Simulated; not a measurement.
# UHF/3-21G run of C2H3Ge (SMILES [C]#[C][GeH3])

Aim: the vertical electron affinity of C2H3Ge at UHF/3-21G, from 2 runs. 

Program for the calculation: unnamed code.

55 further runs of the same task are left out: 6 that didn't finish, 49 set aside as unsound or not needed. Runs told in other sessions of the task aren't counted.

### 1 The molecule

C2H3Ge: 6 atoms, total charge 0, spin state doublet. SMILES: `[C]#[C][GeH3]`. Geometry: relaxed at PBE0-D4/def2-TZVP.

Bond lengths: C1–C2 1.211 Å, C2–Ge3 1.905 Å, Ge3–H4 1.532 Å, Ge3–H5 1.532 Å, Ge3–H6 1.532 Å. Angles: C1–C2–Ge3 180.0°, C2–Ge3–H4 108.1°, C2–Ge3–H5 108.1°, C2–Ge3–H6 108.1°, H4–Ge3–H5 110.8°, H4–Ge3–H6 110.8°, H5–Ge3–H6 110.8°.

### 2 The energy at UHF/3-21G

Contents of input.yaml:

```yaml
crystal:
  periodic: [false, false, false]
  atoms:
    - {symbol: C, position_ang: [1.063000, -1.993700, 1.127200]}
    - {symbol: C, position_ang: [0.554800, -1.039400, 0.581600]}
    - {symbol: Ge, position_ang: [-0.244200, 0.461100, -0.277700]}
    - {symbol: H, position_ang: [-1.482100, -0.028100, -1.035900]}
    - {symbol: H, position_ang: [0.783700, 1.059700, -1.242900]}
    - {symbol: H, position_ang: [-0.633000, 1.476400, 0.801400]}
basis:
  gaussian:
    orbitals: 3-21G-spherical.json
hamiltonian:
  xc: hf
output:
  orbitals: {seedname: orbitals}
magnetization:
  spin_polarized: true
  initial_magnetization: 1
accuracy: high
```

The basis set 3-21G is read from a file made from the Basis Set Exchange's data (not shown).

Command:

```console
$ dft run input.yaml --threads 1 --pin off --max-ram 3480MiB --events-out events.jsonl --progress --plain --runs-dir runs
```

Output:

```text
Warning: RAYON_NUM_THREADS=1 ignored (pool sized by the plan → 1); use --threads N
Functional definition: HF
  name "HF"
  exchange = exact_x
  correlation = 0
882 factors; integrals over basis functions are off by at most 7.2e-9 eV
mean field evaluation 1: about -58290.7508 eV, gradient 1.2e1 eV
mean field evaluation 2: about -58291.0207 eV, gradient 1.2e1 eV
mean field evaluation 4: about -58292.8491 eV, gradient 3.3e0 eV
mean field evaluation 8: about -58293.3012 eV, gradient 1.1e0 eV
mean field evaluation 16: about -58293.4205 eV, gradient 2.9e-4 eV
mean field evaluation 32: about -58291.1047 eV, gradient 1.1e1 eV
mean field evaluation 64: about -58292.5673 eV, gradient 2.1e-1 eV
mean field -58293.42050327 eV, -2142.2436907957 hartree, gradient 1.8e-8 eV, S^2 1.203741; 2 other end points of the search recorded, 0 dependent functions left out
reference -58293.42050327 eV, -2142.2436907957 hartree; 24, 23 occupied and 22, 23 virtual orbitals, 882 factors
Total energy: -58293.42050327 eV, -2142.2436907957 hartree
```

It took 1.6 s on 1 thread of Arm Neoverse V1, shared host; peak memory 0.12 GiB.

### 3 The singlet anion at the same level

Contents of run.yaml:

```yaml
crystal:
  periodic: [false, false, false]
  atoms:
    - {symbol: C, position_ang: [1.063000, -1.993700, 1.127200]}
    - {symbol: C, position_ang: [0.554800, -1.039400, 0.581600]}
    - {symbol: Ge, position_ang: [-0.244200, 0.461100, -0.277700]}
    - {symbol: H, position_ang: [-1.482100, -0.028100, -1.035900]}
    - {symbol: H, position_ang: [0.783700, 1.059700, -1.242900]}
    - {symbol: H, position_ang: [-0.633000, 1.476400, 0.801400]}
basis:
  gaussian:
    orbitals: 3-21G-spherical.json
total_charge: -1
hamiltonian:
  xc: hf
accuracy: high
output: {orbitals: {seedname: orbitals}}
```

The basis set 3-21G is read from a file made from the Basis Set Exchange's data (not shown).

Command:

```console
$ dft run run.yaml --threads 1 --pin off --max-ram 3480MiB --events-out events.jsonl --progress --plain --runs-dir runs
```

Output:

```text
Warning: RAYON_NUM_THREADS=1 ignored (pool sized by the plan → 1); use --threads N
[... 4 set-up lines as earlier in the session ...]
883 factors; integrals over basis functions are off by at most 7.2e-9 eV
mean field evaluation 1: about -58291.9974 eV, gradient 2.3e1 eV
mean field evaluation 2: about -58292.2443 eV, gradient 2.3e1 eV
mean field evaluation 4: about -58294.2041 eV, gradient 3.1e0 eV
mean field evaluation 8: about -58294.2553 eV, gradient 5.0e-4 eV
mean field -58294.25526072 eV, -2142.2743675661 hartree, gradient 1.7e-8 eV, S^2 0.000000; 0 other end points of the search recorded, 0 dependent functions left out
reference -58294.25526072 eV, -2142.2743675661 hartree; 24, 24 occupied and 22, 22 virtual orbitals, 883 factors
Total energy: -58294.25526072 eV, -2142.2743675661 hartree
```

It took 0.52 s on 1 thread of Arm Neoverse V1, shared host; peak memory 0.094 GiB.

### 4 What came out

At UHF/3-21G:

```
                                                            quantity           value
                                        doublet C2H3Ge: total energy  -2142.24369 Eh
                  doublet C2H3Ge: HOMO energy (highest over α and β)       -11.14 eV
                   doublet C2H3Ge: LUMO energy (lowest over α and β)         1.70 eV
                                                doublet C2H3Ge: ⟨S²⟩           1.204
                                         singlet anion: total energy  -2142.27437 Eh
                                          singlet anion: HOMO energy        -3.18 eV
                                          singlet anion: LUMO energy         9.00 eV
singlet anion: HOMO–LUMO gap (to an unbound level, set by the basis)        12.18 eV
                   vertical electron affinity (to the singlet anion)        0.835 eV
```

At fixed nuclei the extra electron is bound by 0.83 eV (80.5 kJ/mol). The basis has no diffuse functions, so the error can be as large as this value. ⟨S²⟩ (doublet C2H3Ge) is 1.20 where a pure doublet has 0.75: the reference is spin-contaminated.
